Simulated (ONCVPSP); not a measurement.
# Ce: generating and testing an ONCV potential

Do these settings give a usable potential? It is generated, then checked for transferability, scattering, ghosts and hardness.

The numbers are computed with ONCVPSP 4.0.1 (PBEsol, scalar-relativistic, spin-unpolarised reference atom).

## Step 1: Starting point

The settings as typed:

```json
{
  "element": "cerium (Ce, Z = 58)",
  "type": "optimised norm-conserving Vanderbilt (ONCV)",
  "frozen core": "[Kr] 4d10",
  "valence charge": "12",
  "reference configuration": "4f1 5s2 5p6 5d1 6s1.5 (charge +0.5)",
  "partial waves": "5s+6s: rc 2.40 bohr, ncon 3, nbas 6, qcut 5.1 1/bohr, 2 projectors; 5p: rc 2.90 bohr, ncon 3, nbas 7, qcut 5.3 1/bohr, 2 projectors, debl 1 Ha; 5d: rc 3.20 bohr, ncon 3, nbas 7, qcut 5.8 1/bohr, 2 projectors, debl 2.1 Ha; 4f: rc 1.25 bohr, ncon 4, nbas 8, qcut 11.7 1/bohr, 2 projectors, debl 1.9 Ha",
  "local potential": "polynomial inside 1.20 bohr (lpopt 5, dvloc0 -1 Ha)",
  "core correction": "Teter function, fcfact 5.25, rcfact 1.45"
}
```

An earlier all-electron run gives the scale for the radii.

All-electron outer shells of the reference configuration (PBEsol, scalar-relativistic, ld1.x):

| shell | level (eV) | outermost node (bohr) | outermost maximum (bohr) |
| --- | --- | --- | --- |
| 4d | -113.23 | 0.31 | 0.66 |
| 5s | -43.44 | 0.75 | 1.37 |
| 5p | -26.05 | 0.81 | 1.55 |
| 4f | -8.25 | – | 0.71 |
| 6s | -6.08 | 1.81 | 3.63 |
| 5d | -5.72 | 0.92 | 2.15 |
| 6p | -3.32 | 2.14 | 4.60 |

## Step 2: Generating the potential

Ce.dat reads:

```
# ATOM AND REFERENCE CONFIGURATION
# atsym  z   nc   nv     iexc    psfile
  Ce 58.00    9    5  -116133      upf
#
#   n    l    f
    1    0    2.00
    2    0    2.00
    2    1    6.00
    3    0    2.00
    3    1    6.00
    3    2   10.00
    4    0    2.00
    4    1    6.00
    4    2   10.00
    4    3    1.00
    5    0    2.00
    5    1    6.00
    5    2    1.00
    6    0    1.50
#
# PSEUDOPOTENTIAL AND OPTIMIZATION
# lmax
    3
#
#   l,   rc,      ep,       ncon, nbas, qcut
    0    2.40    0.00    3    6    5.10
    1    2.90    0.00    3    7    5.30
    2    3.20    0.00    3    7    5.80
    3    1.25    0.00    4    8   11.70
#
# LOCAL POTENTIAL
# lloc, lpopt,  rc(5),   dvloc0
    4    5    1.20   -1.00
#
# VANDERBILT-KLEINMAN-BYLANDER PROJECTORs
# l, nproj, debl
    0    2    3.10
    1    2    1.00
    2    2    2.10
    3    2    1.90
#
# MODEL CORE CHARGE
# icmod, fcfact, rcfact
    3    5.25    1.45
#
# LOG DERIVATIVE ANALYSIS
# epsh1, epsh2, depsh
   -3.00    5.00    0.02
#
# OUTPUT GRID
# rlmax, drl
    6.00    0.01
#
# TEST CONFIGURATIONS
# ncnf
    4
# nvcnf
#   n    l    f
    5
    4    3    1.00
    5    0    2.00
    5    1    6.00
    5    2    1.00
    6    0    2.00
#
    5
    4    3    1.00
    5    0    2.00
    5    1    6.00
    5    2    1.00
    6    0    1.00
#
    5
    4    3    1.00
    5    0    2.00
    5    1    6.00
    5    2    1.00
    6    0    0.00
#
    5
    4    3    1.00
    5    0    2.00
    5    1    6.00
    5    2    2.00
    6    0    1.00
#
```

Launch:

```bash
$ oncvpsp.x < Ce.dat > Ce.out
```

Output in Ce.out (without the consistency checks and plot data):

```text
ONCVPSP  (Optimized Norm-Conservinng Vanderbilt PSeudopotential)
scalar-relativistic version 4.0.1

#   n    l    f        energy (Ha)
    1    0    2.00    -1.4793708E+03
    2    0    2.00    -2.3696766E+02
    2    1    6.00    -2.1226600E+02
    3    0    2.00    -5.1101190E+01
    3    1    6.00    -4.3246385E+01
    3    2   10.00    -3.2082865E+01
    4    0    2.00    -1.0415900E+01
    4    1    6.00    -7.8513780E+00
    4    2   10.00    -4.1611861E+00
    4    3    1.00    -3.0320638E-01
    5    0    2.00    -1.5964794E+00
    5    1    6.00    -9.5732014E-01
    5    2    1.00    -2.1035981E-01
    6    0    1.50    -2.2361341E-01

Reference configufation results
  iterations    23
  all-electron total energy (Ha)   -8.85700754D+03

Begin loop to  construct optimized pseudo wave functions
and semi-local pseudopoentials for all angular momenta

Calculating optimized projector #   1

 for l=   0

    Fraction of norm inside rc  0.946518
    Optimizing pswf for qcut=   5.11 a_B^-1,  ecut=  13.03 Ha
    Residual kinetic energy error=  3.01D-06 Ha

    Energy error per electron        Cutoff
         Ha          eV             Ha
         0.01000     0.27211        6.31
         0.00100     0.02721        8.61
         0.00010     0.00272       10.48
         0.00001     0.00027       11.95

Calculating optimized projector #   2

 for l=   0

    Fraction of norm inside rc  0.074099
    Optimizing pswf for qcut=   5.11 a_B^-1,  ecut=  13.03 Ha
    Residual kinetic energy error=  1.57D-06 Ha

    Energy error per electron        Cutoff
         Ha          eV             Ha
         0.01000     0.27211        4.69
         0.00100     0.02721        8.08
         0.00010     0.00272       10.26
         0.00001     0.00027       11.75

   Wellstate for l =  1  n =  6
     eigenvalue =   0.0427
     asymptotic potential =   0.5427
     half-point radius =  4.7748

Calculating optimized projector #   1

 for l=   1

    Fraction of norm inside rc  0.953000
    Optimizing pswf for qcut=   5.30 a_B^-1,  ecut=  14.02 Ha
    Residual kinetic energy error=  1.92D-08 Ha

    Energy error per electron        Cutoff
         Ha          eV             Ha
         0.01000     0.27211        4.04
         0.00100     0.02721        5.28
         0.00010     0.00272        6.52
         0.00001     0.00027        7.95

Calculating optimized projector #   2

 for l=   1

    Fraction of norm inside rc  0.185119
    Optimizing pswf for qcut=   5.30 a_B^-1,  ecut=  14.02 Ha
    Residual kinetic energy error=  2.79D-08 Ha

    Energy error per electron        Cutoff
         Ha          eV             Ha
         0.01000     0.27211        3.63
         0.00100     0.02721        5.02
         0.00010     0.00272        7.23
         0.00001     0.00027       10.43

   Wellstate for l =  2  n =  8
     eigenvalue =   1.8896
     asymptotic potential =   2.3896
     half-point radius =  5.7851

Calculating optimized projector #   1

 for l=   2

    Fraction of norm inside rc  0.687631
    Optimizing pswf for qcut=   5.81 a_B^-1,  ecut=  16.85 Ha
    Residual kinetic energy error=  6.77D-10 Ha

    Energy error per electron        Cutoff
         Ha          eV             Ha
         0.01000     0.27211        4.54
         0.00100     0.02721        6.23
         0.00010     0.00272        7.67
         0.00001     0.00027        8.79

Calculating optimized projector #   2

 for l=   2

    Fraction of norm inside rc  0.212574
    Optimizing pswf for qcut=   5.81 a_B^-1,  ecut=  16.85 Ha
    Residual kinetic energy error=  8.17D-10 Ha

    Energy error per electron        Cutoff
         Ha          eV             Ha
         0.01000     0.27211        6.19
         0.00100     0.02721        8.07
         0.00010     0.00272        9.19
         0.00001     0.00027       10.24

   Wellstate for l =  3  n =  5
     eigenvalue =   1.5968
     asymptotic potential =   2.0968
     half-point radius =  2.3504

Calculating optimized projector #   1

 for l=   3

    Fraction of norm inside rc  0.692726
    Optimizing pswf for qcut=  11.71 a_B^-1,  ecut=  68.52 Ha
    Residual kinetic energy error=  5.65D-04 Ha

    Energy error per electron        Cutoff
         Ha          eV             Ha
         0.01000     0.27211       57.73
         0.00100     0.02721       66.02
         0.00010     0.00272      156.42
         0.00001     0.00027      211.89

Calculating optimized projector #   2

 for l=   3

    Fraction of norm inside rc  0.150234
    Optimizing pswf for qcut=  11.71 a_B^-1,  ecut=  68.52 Ha
    Residual kinetic energy error=  1.15D-03 Ha

    Energy error per electron        Cutoff
         Ha          eV             Ha
         0.01000     0.27211       59.49
         0.00100     0.02721       69.59
         0.00010     0.00272      134.90
         0.00001     0.00027      206.93

Construct Vanderbilt / Kleinmman-Bylander projectors

B matrix Hermiticity error, ll=   0
   1   2    1.0098E-04

  Orthonormal projector coefficients  1.1416E+01  9.3706E-01

B matrix Hermiticity error, ll=   1
   1   2    7.9582E-05

  Orthonormal projector coefficients  7.6488E+00  5.0681E-01

B matrix Hermiticity error, ll=   2
   1   2    7.7449E-05

  Orthonormal projector coefficients  5.6241E+00  4.8164E-01

B matrix Hermiticity error, ll=   3
   1   2    4.2650E-04

  Orthonormal projector coefficients -1.3860E+01 -4.7175E+00

Model core correction analysis
  based on d2Exc/dn_idn_j

d2excae - all-electron derivatives

   -1.843650D-02   -1.400159D-02   -1.095397D-02   -4.756492D-03
   -1.842135D-03
   -1.400119D-02   -2.550935D-02   -2.230676D-02   -9.605654D-03
   -1.941050D-03
   -1.095367D-02   -2.230683D-02   -2.223968D-02   -1.322741D-02
   -3.176828D-03
   -4.756195D-03   -9.605500D-03   -1.322700D-02   -1.904930D-02
   -1.570995D-02
   -1.841689D-03   -1.940716D-03   -3.175817D-03   -1.570101D-02
   -2.895970D-02

d2excps - pseudofunction derivatives with no core correction

   -7.627188D-02   -3.406594D-02   -2.319353D-02   -6.404234D-03
   -4.019353D-03
   -3.407207D-02   -3.117839D-02   -2.565125D-02   -1.054099D-02
   -2.615238D-03
   -2.320009D-02   -2.565162D-02   -2.420702D-02   -1.373754D-02
   -3.607196D-03
   -6.405059D-03   -1.054094D-02   -1.373708D-02   -1.927683D-02
   -1.579337D-02
   -4.019848D-03   -2.614897D-03   -3.606206D-03   -1.578445D-02
   -2.903307D-02

rms 2nd derivative error    1.345667E-02

rmatch, rhocmatch    1.1587    4.0663

Teter function model core charge with specified parameters

d2excps - pseudofunction derivatives with core correction

   -3.580261D-02   -1.877004D-02   -1.378701D-02   -4.935455D-03
   -2.417837D-03
   -1.877047D-02   -2.081239D-02   -1.893906D-02   -9.108634D-03
   -1.710103D-03
   -1.378720D-02   -1.893896D-02   -1.939453D-02   -1.266564D-02
   -3.085497D-03
   -4.935204D-03   -9.108359D-03   -1.266514D-02   -1.906186D-02
   -1.571143D-02
   -2.417453D-03   -1.709729D-03   -3.084479D-03   -1.570251D-02
   -2.893962D-02

rms 2nd derivative error    4.088705E-03

Pseudoatom total energy  -39.435823

Diagnostic tests using Vanderbilt-Kleinman-Bylander pseudopotentials
  1 or more projectors used as specified by nproj input data

   l    rcore       rmatch      e in        delta e   norm test  slope test

   0   2.4038624   2.4768488  -1.5964794   0.0000027   1.0001220   1.0001186
   0   2.4038624   2.4768488  -0.2236134   0.0000024   1.0000306   1.0000141

   1   2.9110186   2.9994034  -0.9573201  -0.0000004   1.0000674   1.0000657
   1   2.9110186   2.9994034   0.0426798   0.0000077   1.0001179   1.0001179

   2   3.2034111   3.3006736  -0.2103598  -0.0000007   1.0000170   1.0000162
   2   3.2034111   3.3006736   1.8896402   0.0000085   1.0001018   1.0001018

   3   1.2523615   1.2903859  -0.3032064   0.0000189   1.0001920   1.0001434
   3   1.2523615   1.2903859   1.5967936   0.0000154   1.0004393   1.0004393

 Testing for bound ghosts
   n   l    E NL Schr. Eq   E Basis Diag.   E Cutoff

       0                       -4.328080     22.29  WARNING - GHOST(-)
   1   0       -1.596477       -1.596401     22.29
   2   0       -0.223611       -0.206676     22.29

   2   1       -0.957321       -0.957305     26.51

   3   2       -0.210361       -0.210118     25.16

   4   3       -0.303187       -0.296611    247.67

 Testing for highly-localized positive-energy ghosts
       l    <radius>/rc     E Basis Diag.   E Cutoff

       1        0.257931        0.894954     26.51  WARNING - GHOST(+)

Test configuration 0

   n   l     f        eae           eps        diff
   1   0  2.0000-1479.37077357
   2   0  2.0000 -236.96765766
   2   1  6.0000 -212.26599778
   3   0  2.0000  -51.10118986
   3   1  6.0000  -43.24638467
   3   2 10.0000  -32.08286471
   4   0  2.0000  -10.41589994
   4   1  6.0000   -7.85137799
   4   2 10.0000   -4.16118606
   4   3  1.0000   -0.30320638   -0.30318744    1.89D-05
   5   0  2.0000   -1.59647940   -1.59647668    2.72D-06
   5   1  6.0000   -0.95732014   -0.95732054   -3.94D-07
   5   2  1.0000   -0.21035981   -0.21036050   -6.90D-07
   6   0  1.5000   -0.22361341   -0.22361103    2.38D-06

    Total energies and differences
      AE_ref= -8.85700754D+03  AE_tst= -8.85700754D+03  dif=  0.00D+00
      PS_ref= -3.94358232D+01  PS_tst= -3.94358232D+01  dif= -7.82D-14
      PSP excitation error=  7.82D-14

Test configuration 1

   n   l     f        eae           eps        diff
   1   0  2.0000-1479.26609353
   2   0  2.0000 -236.86337912
   2   1  6.0000 -212.16169766
   3   0  2.0000  -50.99695435
   3   1  6.0000  -43.14214780
   3   2 10.0000  -31.97864035
   4   0  2.0000  -10.31169821
   4   1  6.0000   -7.74718653
   4   2 10.0000   -4.05703306
   4   3  1.0000   -0.19929244   -0.19886608    4.26D-04
   5   0  2.0000   -1.49249139   -1.49235200    1.39D-04
   5   1  6.0000   -0.85350157   -0.85348840    1.32D-05
   5   2  1.0000   -0.11293552   -0.11298080   -4.53D-05
   6   0  2.0000   -0.13855678   -0.13854335    1.34D-05

    Total energies and differences
      AE_ref= -8.85700754D+03  AE_tst= -8.85709784D+03  dif= -9.03D-02
      PS_ref= -3.94358232D+01  PS_tst= -3.95261383D+01  dif= -9.03D-02
      PSP excitation error=  1.36D-05

Test configuration 2

   n   l     f        eae           eps        diff
   1   0  2.0000-1479.48567196
   2   0  2.0000 -237.08205517
   2   1  6.0000 -212.38042259
   3   0  2.0000  -51.21548495
   3   1  6.0000  -43.36068182
   3   2 10.0000  -32.19715395
   4   0  2.0000  -10.53009734
   4   1  6.0000   -7.96555743
   4   2 10.0000   -4.27530756
   4   3  1.0000   -0.41689111   -0.41737387   -4.83D-04
   5   0  2.0000   -1.71016152   -1.71033489   -1.73D-04
   5   1  6.0000   -1.07056202   -1.07058586   -2.38D-05
   5   2  1.0000   -0.31549597   -0.31543809    5.79D-05
   6   0  1.0000   -0.31301902   -0.31304207   -2.30D-05

    Total energies and differences
      AE_ref= -8.85700754D+03  AE_tst= -8.85687355D+03  dif=  1.34D-01
      PS_ref= -3.94358232D+01  PS_tst= -3.93018014D+01  dif=  1.34D-01
      PSP excitation error= -3.00D-05

Test configuration 3

   n   l     f        eae           eps        diff
   1   0  2.0000-1479.74220500
   2   0  2.0000 -237.33729388
   2   1  6.0000 -212.63572931
   3   0  2.0000  -51.47034267
   3   1  6.0000  -43.61554524
   3   2 10.0000  -32.45201665
   4   0  2.0000  -10.78456376
   4   1  6.0000   -8.21996346
   4   2 10.0000   -4.52953901
   4   3  1.0000   -0.66956148   -0.67138115   -1.82D-03
   5   0  2.0000   -1.96251852   -1.96316931   -6.51D-04
   5   1  6.0000   -1.32083019   -1.32093198   -1.02D-04
   5   2  1.0000   -0.54453599   -0.54431808    2.18D-04

    Total energies and differences
      AE_ref= -8.85700754D+03  AE_tst= -8.85646791D+03  dif=  5.40D-01
      PS_ref= -3.94358232D+01  PS_tst= -3.88960169D+01  dif=  5.40D-01
      PSP excitation error= -1.77D-04

Test configuration 4

   n   l     f        eae           eps        diff
   1   0  2.0000-1479.20832300
   2   0  2.0000 -236.80268017
   2   1  6.0000 -212.10113606
   3   0  2.0000  -50.93726061
   3   1  6.0000  -43.08244955
   3   2 10.0000  -31.91865265
   4   0  2.0000  -10.25227482
   4   1  6.0000   -7.68766867
   4   2 10.0000   -3.99720176
   4   3  1.0000   -0.14090520   -0.14395026   -3.05D-03
   5   0  2.0000   -1.43415738   -1.43541667   -1.26D-03
   5   1  6.0000   -0.79940471   -0.79976994   -3.65D-04
   5   2  2.0000   -0.07808968   -0.07794825    1.41D-04
   6   0  1.0000   -0.11843963   -0.11856190   -1.22D-04

    Total energies and differences
      AE_ref= -8.85700754D+03  AE_tst= -8.85706453D+03  dif= -5.70D-02
      PS_ref= -3.94358232D+01  PS_tst= -3.94926357D+01  dif= -5.68D-02
      PSP excitation error= -1.77D-04
```

It took 8.2 s on 1 thread, shared host.

Partial waves on a coarse radial grid (AE all-electron, PS pseudo):

| r (bohr) | 5s AE | 5s PS | 4f AE | 4f PS |
| --- | --- | --- | --- | --- |
| 0.160 | 0.2453 | 0.1024 | 0.1416 | 0.0159 |
| 0.320 | -0.0214 | 0.2137 | 0.5344 | 0.1938 |
| 0.480 | -0.5145 | 0.3382 | 0.8268 | 0.6149 |
| 0.640 | -0.3278 | 0.4731 | 0.9428 | 1.0072 |
| 0.800 | 0.1433 | 0.6083 | 0.9394 | 1.0952 |
| 0.960 | 0.5666 | 0.7291 | 0.8771 | 0.9455 |
| 1.120 | 0.8341 | 0.8208 | 0.7926 | 0.7971 |
| 1.280 | 0.9516 | 0.8720 | 0.7042 | 0.7041 |
| 1.440 | 0.9590 | 0.8781 | 0.6196 | 0.6194 |
| 1.600 | 0.8979 | 0.8415 | 0.5417 | 0.5416 |
| 1.760 | 0.8010 | 0.7711 | 0.4718 | 0.4717 |
| 1.920 | 0.6908 | 0.6791 | 0.4101 | 0.4100 |
| 2.080 | 0.5814 | 0.5784 | 0.3561 | 0.3560 |
| 2.240 | 0.4803 | 0.4800 | 0.3091 | 0.3091 |
| 2.400 | 0.3913 | 0.3912 | 0.2685 | 0.2685 |
| 2.560 | 0.3153 | 0.3152 | 0.2335 | 0.2334 |
| 2.720 | 0.2519 | 0.2518 | 0.2033 | 0.2032 |
| 2.880 | 0.1998 | 0.1998 | 0.1773 | 0.1772 |
| 3.040 | 0.1577 | 0.1577 | 0.1549 | 0.1549 |
| 3.200 | 0.1239 | 0.1239 | 0.1356 | 0.1355 |
| 3.360 | 0.0970 | 0.0970 | 0.1189 | 0.1189 |
| 3.520 | 0.0757 | 0.0757 | 0.1044 | 0.1044 |
| 3.680 | 0.0589 | 0.0589 | 0.0918 | 0.0918 |
| 3.840 | 0.0458 | 0.0458 | 0.0809 | 0.0809 |
| 4.000 | 0.0355 | 0.0355 | 0.0713 | 0.0713 |
| 4.160 | 0.0274 | 0.0274 | 0.0629 | 0.0629 |

Densities times 4π (e/bohr³); a dash where the program caps the true core:

| r (bohr) | pseudo valence | true core | model core |
| --- | --- | --- | --- |
| 0.160 | 1.037 | – | 20.74 |
| 0.480 | 3.757 | – | 16.46 |
| 0.800 | 5.175 | – | 10.25 |
| 1.120 | 4.073 | 5.251 | 4.888 |
| 1.440 | 3.006 | 0.6266 | 1.701 |
| 1.760 | 1.814 | 0.07515 | 0.392 |
| 2.080 | 0.9415 | 0.009288 | 0.04697 |
| 2.400 | 0.4623 | 0.00118 | 0.0009049 |
| 2.720 | 0.2375 | 0.0001532 | 0.0004029 |
| 3.040 | 0.1358 | 2.033e-05 | 0.0001893 |
| 3.360 | 0.0865 | 2.709e-06 | 8.839e-09 |
| 3.680 | 0.05924 | 3.815e-07 | 2.046e-05 |
| 4.000 | 0.04199 | 8.764e-08 | 4.364e-06 |

## Step 3: Transferability, from the output's test configurations

Energies count from the reference configuration 4f1 5s2 5p6 5d1 6s1.5; the error is all-electron less pseudo.

| valence configuration | charge | ΔE all-electron (eV) | error AE − PS (meV) |
| --- | --- | --- | --- |
| 4f1 5s2 5p6 5d1 6s2 | 0 | -2.457 | +0.4 |
| 4f1 5s2 5p6 5d1 6s1 | +1 | 3.646 | -0.8 |
| 4f1 5s2 5p6 5d1 6s0 | +2 | 14.684 | -4.8 |
| 4f1 5s2 5p6 5d2 6s1 | 0 | -1.551 | -4.8 |

## Step 4: Scattering by logarithmic derivatives

Taken from the files of the generation run. The phase is arctan(r·R′/R) of the radial function R, unwrapped, with energies in Ha. A pole is an energy at which the radial function vanishes at the test radius. The pseudo phase is shifted by a multiple of π to meet the all-electron one at the reference energy. Levels narrower than the energy grid can be missing from the poles. The last column is the largest difference on the grid between −0.5 and +0.5 Ha.

| channel | radius (bohr) | reference (Ha) | poles AE | poles PS | window around the reference with phases within 0.05 rad (Ha) | largest difference near zero (rad) |
| --- | --- | --- | --- | --- | --- | --- |
| s | 2.43 | -0.22 | -1.37, 3.13 | -1.37, 3.02 | below 4.2 | 0.001 |
| p | 2.95 | -0.96 | -0.83, 2.03 | -0.83, 2.09 | below 0.8 | 0.003 |
| d | 3.24 | -0.21 | 0.08, 2.37 | 0.08, 2.37, 4.94 | below 3.5 | 0.000 |
| f | 1.27 | -0.30 | 0.94 | 0.94 | the whole range | 0.000 |

Phases (rad) along the scan:

| E (Ha) | p AE | p PS | s AE | s PS |
| --- | --- | --- | --- | --- |
| -2.98 | 1.388 | 1.388 | 1.286 | 1.286 |
| -2.54 | 1.363 | 1.363 | 1.202 | 1.202 |
| -2.10 | 1.324 | 1.324 | 0.905 | 0.905 |
| -1.66 | 1.243 | 1.243 | -1.203 | -1.203 |
| -1.22 | 0.800 | 0.800 | -1.651 | -1.651 |
| -0.78 | -1.627 | -1.627 | -1.800 | -1.800 |
| -0.34 | -1.891 | -1.891 | -1.967 | -1.967 |
| 0.10 | -2.392 | -2.392 | -2.336 | -2.336 |
| 0.54 | -3.976 | -3.985 | -3.421 | -3.423 |
| 0.98 | -4.467 | -4.426 | -4.211 | -4.214 |
| 1.42 | -4.612 | -4.603 | -4.457 | -4.460 |
| 1.86 | -4.689 | -4.682 | -4.568 | -4.571 |
| 2.30 | -4.747 | -4.740 | -4.633 | -4.637 |
| 2.74 | -4.811 | -4.800 | -4.679 | -4.686 |
| 3.18 | -4.917 | -4.892 | -4.717 | -4.728 |
| 3.62 | -5.272 | -5.162 | -4.752 | -4.771 |
| 4.06 | -7.159 | -6.975 | -4.790 | -4.829 |
| 4.50 | -7.621 | -7.605 | -4.838 | -4.939 |
| 4.94 | -7.732 | -7.730 | -4.912 | -5.385 |

## Step 5: Plane-wave cutoff and ghosts

Read off the output, the cutoffs (Ha) at which the residual kinetic energy of the hardest occupied pseudo-wave falls to 1 and 0.1 mHa per electron: 66 Ha and 156 Ha.

The program's own ghost test: GHOST(-) flagged for s at -117.8 eV; GHOST(+) flagged for p at 24.4 eV.

Cutoff (Ha) at which the first wave of each channel reaches a given error (Ha per electron):

| error | s | p | d | f |
| --- | --- | --- | --- | --- |
| 1.0e-02 | 6.3 | 4.0 | 4.5 | 57.7 |
| 3.2e-03 | 7.6 | 4.7 | 5.4 | 62.0 |
| 1.0e-03 | 8.6 | 5.3 | 6.2 | 66.0 |
| 3.2e-04 | 9.6 | 5.9 | 6.9 | 85.1 |
| 1.0e-04 | 10.5 | 6.5 | 7.7 | 156.4 |
| 3.2e-05 | 11.2 | 7.2 | 8.3 | 174.6 |
| 1.0e-05 | 12.0 | 8.0 | 8.8 | 211.9 |

## Step 6: What came out

| quantity | value |
| --- | --- |
| cutoffs for 1 and 0.1 mHa per electron, occupied waves | 66 Ha and 156 Ha |
| bound ghosts | s at -117.77 eV |
| GHOST(+) flags | p at 24 eV |
| largest test error (AE − PS) | -4.8 meV, for 4f1 5s2 5p6 5d1 6s0 |
| largest phase difference near zero energy, channels read | 0.003 rad |
| rms error of d²Exc/dn², without and with the model core | 13.46 and 4.09 mHa |

In words: It has a bound ghost (s), a state that the atom doesn't have, and that rules the file out. By total energies transferability is very good: the largest error is 4.8 meV on 14.7 eV, for 4f1 5s2 5p6 5d1 6s0. Atomic tests can pass in spite of a ghost, since they solve only for the levels asked. By its cutoff, 66 Ha for the looser tolerance, it is very hard. At the looser tolerance the 4f wave is the slowest; 5s needs 9 Ha. Near zero energy the phases of the channels with partial waves agree within 0.003 rad. The program also flags highly localised states, GHOST(+) (p). All of this concerns the isolated atom, not yet a solid.
